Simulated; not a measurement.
# WF (quartet): the correlation ladder, def2-SVP

One table from this session's results is given with a row withheld; the runs are named, their logs left out.

Method: def2-SVP, core rule «outside noble gas», up to 5 orbitals frozen; program: unnamed code, Gaussian basis.

To be run: UHF; CCSD(T) on ROHF; CCSD(T) on UHF; CISD; CCSDT(Q) on ROHF; CCSDT(Q) on UHF.

23 further runs of the same task are left out: 5 for a known fault of the program, 8 that didn't finish, 10 set aside as unsound or not needed.

## What is computed

The geometry is a PBE0/def2-TZVP stationary point (not a proven minimum). No spin-orbit coupling is included. Elements past krypton take def2 core potentials.

2 atoms, charge 0, spin multiplicity 4.

Atoms are counted from 1 here; the program's logs count them from 0.

Bond lengths: W1–F2 1.838 Å.

Set-up of the first run:

in.yaml

```yaml
crystal:
  periodic: [false, false, false]
  atoms:
    - {symbol: W, position_ang: [0.000000, 0.000000, 0.000000]}
    - {symbol: F, position_ang: [0.000000, 0.000000, 1.838237]}
basis:
  gaussian: {orbitals: def2-SVP}
magnetization: {spin_polarized: true, initial_magnetization: 3}
hamiltonian: {xc: hf}
output: {orbitals: {seedname: orbitals}}
```

Command:

```sh
> dft run in.yaml --threads 1 --pin off --events-out ev --progress --plain --max-ram 2393MiB
```

Steps of the session up to this table: UHF; CCSD(T) on ROHF; CCSD(T) on UHF; CISD; CCSDT(Q) on ROHF; CCSDT(Q) on UHF.

One of the session's tables, all rows but one given; the rest of the session is left out.

| method | from RCCSDT(Q) (kJ/mol) |
| --- | --- |
| ROHF | +816.3 |
| RMP2 | +66.4 |
| UMP2 | +97.5 |
| RCCSD | +30.2 |
| UCCSD | +36.9 |
| RCCSD(T) | ? |
| UCCSD(T) | -22.9 |
| RCCSDT | +1.5 |
| UCCSDT | +46.8 |
| RCCSDT(Q) | 0 |
| UCCSDT(Q) | +43.8 |

Estimate the missing values for RCCSD(T).

**Answer.** from RCCSDT(Q) (kJ/mol): +6.0. In the column «from RCCSDT(Q) (kJ/mol)» it lies between RCCSDT (+1.5) and RCCSD (+30.2).

Not comparable, so not listed: CISD (they don't share determinant, frozen orbitals or solution with the rows shown, or repeat one).

Left out of the table: UHF (another determinant or state than the rows shown).

To keep in mind: The determinant is far from a pure spin state, so its energy mixes those of several spin states (harmless only where they are near-degenerate, as at dissociation). The program flags UCCSD(T), UCCSDT(Q) as in doubt, so those rows may rest on another solution; read them beside their warnings. Warnings: spin contamination; coupled cluster took another determinant than the lowest. Restricted and unrestricted rows rest on different reference determinants; where their highest levels disagree by more than a few hundredths of an eV, they describe different states and don't form one ladder. Warnings in the runs' records: large orbital response.

Time and hardware: 6 timed runs behind this (inputs of 2 atoms) took 2 s to 3.3 min of wall time each (median 23 s), on one thread of Arm Neoverse V2. For example: CCSD(T)/def2-SVP (2 runs), 16 to 25 s each; CCSDT(Q)/def2-SVP (2 runs), 75 s to 3.3 min each. This isn't a like-for-like benchmark. The hosts were shared, and the program was a development build.
